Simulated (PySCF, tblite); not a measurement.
# C₄H₇BrSi₂: geometry, infrared bands and NMR shifts

What infrared bands and NMR shifts should C₄H₇BrSi₂ (`Br[SiH]1C=C[SiH2]C=C1`) show?

Programs: tblite 0.8.0 and PySCF 2.14.0, with density-fitted response routines of our own. Each step states its level of theory. These are calculated values for one molecule in the gas phase, unless marked as measured. Atoms count from 0, in the outputs and in this text.

### Step 1. The starting structure

14 atoms, charge 0, multiplicity 1; geometry from: force field or distance geometry start.

Bonds of the start (Å): Br0–Si1 2.27, Si1–C2 1.83, C2–C3 1.36, C3–Si4 1.87, Si4–C5 1.84, C5–C6 1.34, C6–Si1 1.84, Si1–H7 1.47, C2–H8 1.08, C3–H9 1.09, Si4–H10 1.47, Si4–H11 1.46, C5–H12 1.09, C6–H13 1.10.

### Step 2. Optimising the geometry with GFN2-xTB

The job: settings as JSON, then the geometry in Å.

```
{"job": {"kind": "relax", "xc": "GFN2-xTB", "basis": "xTB"}, "charge": 0, "multiplicity": 1}
Br     1.463600     0.511100     2.548000
Si     1.495700     0.536700     0.282100
C      0.144600     1.654800    -0.245200
C     -1.132000     1.209600    -0.347600
Si    -1.514100    -0.572900     0.088800
C     -0.087100    -1.628600    -0.377500
C      1.174400    -1.180400    -0.296300
H      2.776600     1.045800    -0.233400
H      0.339100     2.691700    -0.497300
H     -1.944800     1.873900    -0.656500
H     -1.672500    -0.679300     1.541600
H     -2.763600    -0.994500    -0.548500
H     -0.301600    -2.648400    -0.711700
H      2.021000    -1.819900    -0.568600
```

Run with:

```bash
OMP_NUM_THREADS=1 python probes_run.py task.json out
```

One launch serves the whole session: the jobs run in the order shown.

The program printed:

```text
step      E/eV     max force
  0    -534.21788    2.302
  1    -534.30106    1.292
  2    -534.32143    0.308
  3    -534.32983    0.273
  4    -534.34597    0.213
  5    -534.35161    0.244
  6    -534.35819    0.181
  7    -534.36180    0.142
  8    -534.36511    0.145
  9    -534.36841    0.164
 10    -534.37114    0.153
 11    -534.37264    0.086
 12    -534.37365    0.087
 13    -534.37476    0.092
 14    -534.37595    0.110
 15    -534.37683    0.084
 16    -534.37729    0.055
 17    -534.37759    0.047
 18    -534.37797    0.070
 19    -534.37846    0.092
 20    -534.37894    0.072
 21    -534.37931    0.043
 22    -534.37967    0.058
 23    -534.38012    0.084
 24    -534.38062    0.095
 25    -534.38098    0.061
 26    -534.38118    0.039
 27    -534.38134    0.042
 28    -534.38154    0.047
 29    -534.38179    0.053
 30    -534.38205    0.059
 31    -534.38233    0.051
 32    -534.38263    0.046
 33    -534.38297    0.064
 34    -534.38331    0.059
 35    -534.38364    0.043
 36    -534.38397    0.044
 37    -534.38438    0.052
 38    -534.38494    0.063
 39    -534.38571    0.069
 40    -534.38672    0.079
 41    -534.38780    0.098
 42    -534.38880    0.094
 43    -534.38971    0.084
 44    -534.39050    0.080
 45    -534.39119    0.070
 46    -534.39182    0.056
 47    -534.39229    0.045
 48    -534.39260    0.043
 49    -534.39287    0.065
 50    -534.39316    0.058
 51    -534.39353    0.028
 52    -534.39372    0.031
 53    -534.39391    0.035
 54    -534.39417    0.048
 55    -534.39469    0.065
 56    -534.39550    0.079
 57    -534.39632    0.079
 58    -534.39070    0.227
 59    -534.39734    0.063
 60    -534.39769    0.056
 61    -534.39834    0.052
 62    -534.39860    0.047
 63    -534.39906    0.042
 64    -534.39952    0.047
 65    -534.39986    0.050
 66    -534.40033    0.046
 67    -534.40065    0.038
 68    -534.40083    0.037
 69    -534.40094    0.045
 70    -534.40111    0.036
 71    -534.40142    0.030
 72    -534.40164    0.038
 73    -534.40186    0.030
 74    -534.40201    0.020
 75    -534.40214    0.027
 76    -534.40227    0.031
 77    -534.40241    0.031
 78    -534.40257    0.036
 79    -534.40271    0.045
 80    -534.40299    0.043
 81    -534.40360    0.061
 82    -534.40429    0.059
 83    -534.40492    0.059
 84    -534.39872    0.281
 85    -534.40547    0.037
 86    -534.40575    0.032
 87    -534.40552    0.165
 88    -534.40652    0.028
 89    -534.40684    0.041
 90    -534.40557    0.149
 91    -534.40728    0.040
 92    -534.40750    0.035
 93    -534.40756    0.091
 94    -534.40799    0.028
 95    -534.40813    0.025
 96    -534.40842    0.048
 97    -534.40863    0.022
 98    -534.40880    0.026
 99    -534.40906    0.023
100    -534.40917    0.019
101    -534.40924    0.026
102    -534.40931    0.014
103    -534.40935    0.012
104    -534.40937    0.009
```

The steps of the relaxation: (not every step is listed)

```csv
step,energy from step 0 (eV),largest force (eV/Å)
0,0.0000,2.3018
1,-0.0832,1.2924
2,-0.1035,0.3076
3,-0.1119,0.2734
4,-0.1281,0.2129
5,-0.1337,0.2444
6,-0.1403,0.1813
7,-0.1439,0.1418
8,-0.1472,0.1446
17,-0.1597,0.0471
26,-0.1633,0.0393
35,-0.1658,0.0429
44,-0.1726,0.0804
53,-0.1760,0.0346
62,-0.1807,0.0470
71,-0.1835,0.0298
80,-0.1851,0.0435
89,-0.1890,0.0406
98,-0.1909,0.0262
99,-0.1912,0.0231
100,-0.1913,0.0188
101,-0.1914,0.0263
102,-0.1914,0.0139
103,-0.1915,0.0124
104,-0.1915,0.0086
```

Distances of close pairs at the start and the end, largest changes first:

```csv
bond,before (Å),after (Å),change (Å)
Si4–C5,1.835,1.884,+0.049
Si1–C2,1.831,1.874,+0.042
Si1–C6,1.840,1.873,+0.033
Br0–Si1,2.266,2.240,-0.027
C2–C3,1.356,1.331,-0.025
C5–C6,1.341,1.331,-0.010
C6–H13,1.095,1.086,-0.010
C3–Si4,1.875,1.884,+0.010
```

The next job starts from the end point, and lists it.

### Step 3. Infrared spectrum with GFN2-xTB

The job: settings as JSON, then the geometry in Å.

```
{"job": {"kind": "ir", "xc": "GFN2-xTB", "basis": "xTB"}, "charge": 0, "multiplicity": 1}
Br     2.977447     1.057065     1.634714
Si     1.552429     0.573988    -0.024343
C      0.034883     1.652217     0.187050
C     -1.202561     1.187710     0.030148
Si    -1.631946    -0.595791    -0.399540
C     -0.143200    -1.683192    -0.011553
C      1.101804    -1.236955     0.137597
H      2.298941     0.877199    -1.245338
H      0.191349     2.693920     0.450503
H     -2.036010     1.869943     0.165296
H     -2.777213    -1.029397     0.409308
H     -1.934551    -0.687591    -1.836037
H     -0.331751    -2.745799     0.104465
H      1.899700    -1.933789     0.375562
```

The program printed:

```text
mode    cm-1     km/mol
  1      26.3      2.11
  2     104.2      7.25
  3     117.8      4.28
  4     218.8      1.95
  5     267.1      0.83
  6     288.7     16.94
  7     397.9     17.50
  8     401.9      0.38
  9     474.3     12.76
 10     538.9    108.30
 11     544.3      4.57
 12     593.8     35.48
 13     637.4    133.25
 14     647.3     27.14
 15     675.3    212.37
 16     683.1     22.48
 17     701.4    326.78
 18     731.9     33.50
 19     768.4    271.49
 20     782.6    342.09
 21     818.6     10.42
 22     958.6      0.01
 23     961.9      0.11
 24    1162.1     11.60
 25    1166.2      1.29
 26    1322.5      1.48
 27    1329.8     13.17
 28    1625.4      3.76
 29    1635.1      1.23
 30    2196.6    315.39
 31    2227.8    325.57
 32    2255.1    291.31
 33    2990.3     88.36
 34    2992.2      6.71
 35    3009.3     23.88
 36    3010.6     86.65
```

Which atoms move in the most intense modes:

```csv
cm⁻¹,km/mol,atoms
637,133.2,H7 44 %
675,212.4,"H7 26 %, Si1 19 %, C3 14 %, C5 14 %"
701,326.8,"H7 18 %, H8 14 %, H13 13 %, H9 13 %"
768,271.5,"H10 45 %, H11 44 %"
783,342.1,"Si4 30 %, Si1 13 %, C3 11 %, C5 11 %"
2197,315.4,H11 96 %
2228,325.6,H10 96 %
2255,291.3,H7 97 %
```

### Step 4. Shielding tensors: PBE0/pcSseg-1

Same as in step 3 but for these lines:

```diff
@@ -1,2 +1,2 @@
-{"job": {"kind": "ir", "xc": "GFN2-xTB", "basis": "xTB"}, "charge": 0, "multiplicity": 1}
+{"job": {"kind": "nmr", "xc": "PBE0", "basis": "pcSseg-1"}, "charge": 0, "multiplicity": 1}
 Br     2.977447     1.057065     1.634714
```

Method: GIAO PBE0/pcSseg-1 NMR shielding, non-relativistic, gas phase.

The program printed:

```text
coarse grid: 58184 points
cycle   1  E = -3308.6976486534  dE = -4.871e-01  |g| = 7.755e-01  |ddm| = 3.698e+00
cycle   2  E = -3308.6917363098  dE =  5.912e-03  |g| = 5.318e-01  |ddm| = 7.829e-01
cycle   3  E = -3308.7418183515  dE = -5.008e-02  |g| = 1.559e-01  |ddm| = 6.107e-01
cycle   4  E = -3308.7483529943  dE = -6.535e-03  |g| = 2.871e-02  |ddm| = 1.877e-01
cycle   5  E = -3308.7484867621  dE = -1.338e-04  |g| = 1.440e-02  |ddm| = 3.581e-02
cycle   6  E = -3308.7485395875  dE = -5.283e-05  |g| = 2.640e-03  |ddm| = 1.270e-02
cycle   7  E = -3308.7485413575  dE = -1.770e-06  |g| = 9.573e-04  |ddm| = 4.067e-03
final grid: 119368 points
cycle   8  E = -3308.7485463500  dE =  1.797e-07  |g| = 1.279e-03  |ddm| = 2.806e-03
cycle   9  E = -3308.7485456866  dE =  6.634e-07  |g| = 2.009e-03  |ddm| = 3.727e-03
cycle  10  E = -3308.7485467906  dE = -1.104e-06  |g| = 2.899e-04  |ddm| = 2.179e-03
cycle  11  E = -3308.7485468127  dE = -2.216e-08  |g| = 1.828e-05  |ddm| = 2.625e-04
cycle  12  E = -3308.7485468128  dE = -6.139e-11  |g| = 2.275e-06  |ddm| = 2.084e-05
converged SCF energy = -3308.7485468128

GIAO shielding tensors (ppm)
atom      isotropic    diamagn.    paramagn.     s11        s22        s33       span
  0 Br    2675.357    3124.930    -449.573   2515.384   2653.460   2857.226    341.842
  1 Si     382.091     878.999    -496.908    350.850    381.416    414.008     63.158
  2 C       29.729     260.070    -230.341    -85.558      9.311    165.435    250.992
  3 C       33.415     259.641    -226.227    -82.458      2.707    179.996    262.454
  4 Si     425.444     881.443    -455.999    410.463    423.539    442.329     31.867
  5 C       33.455     259.627    -226.172    -82.378      2.893    179.849    262.227
  6 C       29.612     260.095    -230.483    -85.688      9.549    164.974    250.662
  7 H       26.142      27.816      -1.673     21.414     24.893     32.120     10.706
  8 H       24.220      29.705      -5.484     21.794     22.936     27.931      6.137
  9 H       24.273      29.778      -5.505     22.959     23.310     26.550      3.591
 10 H       27.173      28.915      -1.743     24.059     25.133     32.325      8.266
 11 H       27.160      28.659      -1.499     24.376     24.760     32.344      7.968
 12 H       24.281      29.789      -5.508     22.967     23.304     26.572      3.605
 13 H       24.224      29.740      -5.516     21.756     22.922     27.992      6.236
```

Run time: 46 s. Hardware: 1 thread of Arm Neoverse V1, shared host; peak memory 0.81 GiB.

Shifts follow as δ = σ(reference) − σ, with reference shieldings (ppm) from runs at the same level and on the same kind of geometry: 1H TMS 31.72, 13C TMS 186.9, 29Si TMS 349.2, 79Br HBr 2622. The references are single molecules in the gas phase. Atoms listed in one row are averaged.

```csv
atoms,environment,σ (ppm),δ (ppm),δ scaled to CDCl3
"C2, C6",alkene CH,29.7,157.3,151.6
"C3, C5",alkene CH,33.4,153.5,147.9
"H8, H13",hydrogen on an alkene CH,24.22,7.50,7.17
"H9, H12",hydrogen on an alkene CH,24.28,7.44,7.12
H7,"hydrogen on a silicon bonded to 2 C, Br, in a 6-membered ring",26.14,5.57,–
H11,"hydrogen on a silicon bonded to 2 C, in a 6-membered ring",27.16,4.56,–
H10,"hydrogen on a silicon bonded to 2 C, in a 6-membered ring",27.17,4.54,–
Br0,bromine bonded to Si,2675,-53,–
Si1,"silicon bonded to 2 C, Br, H, in a 6-membered ring",382.1,-32.9,–
Si4,"silicon bonded to 2 C, 2 H, in a 6-membered ring",425.4,-76.3,–
```

The scaled column applies a straight-line fit of computed shieldings to shifts measured in CDCl3, with any fitted terms for Cl, Br or S neighbours (root-mean-square error 0.16 ppm for H, 1.9 ppm for C).

Charges from the same density, by scheme (e):

```csv
atoms,Mulliken,IAO,Hirshfeld,ESP fit
Br0,-0.39,-0.28,-0.13,-0.16
Si1,0.95,0.86,0.34,0.17
"C2, C6",-0.40,-0.41,-0.13,-0.16
"C3, C5",-0.40,-0.39,-0.12,-0.28
Si4,0.72,0.74,0.34,0.53
```

Mayer bond orders: Br0–Si1 0.89, Si1–C2 0.90, C2–C3 1.94, C3–Si4 0.89, Si4–C5 0.89, C5–C6 1.94, C6–Si1 0.90.

Ring of atoms Si1, C2, C3, Si4, C5, C6: NICS(0) 0.5, NICS(1) -1.1, NICS(1)zz 3.7 ppm (means of both faces).

The fields below are evaluated on a grid from the run's orbitals.

Frontier orbitals at PBE0/pcSseg-1, with the share of their density that lies nearest to each atom:

```csv
orbital,energy (eV),lies on
HOMO,-7.98,"Br0 41 %; C2, C6 about 10 % each; C3, C5 about 7 % each"
LUMO,-1.38,4 C atoms about 14 % each; Si1 9 %
```

ELF in a plane through or near 9 of the atoms.

Ten even steps from '0' (0.00) to '9' (1.00):
```
0000000000000000000000000000
0000000000000000000000000000
0000000000000000000000000000
0000000003884003772000000000
0000000018999218998100000000
0000000008999439998100000000
0000121001783562872000000000
0003565212672454673110000000
0025776543698558972243100000
0036887761315215165287400000
0036887761315215165287400000
0025776543698558972243100000
0003565212681355673100000000
0000121001783462772000000000
0000000008999438998100000000
0000000018999218999200000000
0000000002885002773000000000
0000000000000000000000000000
0000000000000000000000000000
0000000000000000000000000000
```
The map spans 12.0 Å across and 10.1 Å up, centred on the molecule. Atoms in the plane (x, y in Å): C2 (-0.6, -1.5), C3 (0.7, -1.5), Si4 (1.8, 0.0), C5 (0.7, 1.5), C6 (-0.6, 1.5), H8 (-1.2, -2.5), H9 (1.2, -2.5), H12 (1.2, 2.5), H13 (-1.2, 2.5).

On the surface of density 0.002 e/bohr³ the electrostatic potential runs from -0.64 V near Br0 to 1.28 V near H10.

### Step 5. Results

```
                                                               quantity                             value
                              strongest single infrared mode (GFN2-xTB)              783 cm⁻¹, 342 km/mol
                                           zero-point energy (GFN2-xTB)                     56.1 kcal/mol
13C shifts against TMS (PBE0/pcSseg-1, means over atoms taken as alike)                  157.3, 153.5 ppm
 1H shifts against TMS (PBE0/pcSseg-1, means over atoms taken as alike)  7.50, 7.44, 5.57, 4.56, 4.54 ppm
                                79Br shifts against HBr (PBE0/pcSseg-1)                           -53 ppm
                                29Si shifts against TMS (PBE0/pcSseg-1)                  -32.9, -76.3 ppm
                                  surface potential, least and greatest                -0.64 V and 1.28 V
```

**Reading.** Relaxing lowered the energy by 0.191 eV in 104 steps; the close pair that moved most is Si4–C5, from 1.835 to 1.884 Å. No mode is imaginary among the 36: a minimum at this level. The strongest single mode, at 783 cm⁻¹, has its largest shares on Si4, Si1, C3 and C5 (the list is cut at 4 atoms). GFN2-xTB is a fitted tight-binding method: band positions and strengths are rough. Its intensities can rank the bands wrongly. At PBE0/pcSseg-1: The widest tensor belongs to Br0: span 342 ppm, with a paramagnetic part of -450 ppm. By nearest atom (PBE0/pcSseg-1), the HOMO sits on Br0 41 %; C2, C6 about 10 % each and the LUMO on 4 C atoms about 14 % each; Si1 9 %. Spin-orbit coupling is left out, which matters for shieldings and couplings at and beside the heavy atoms.
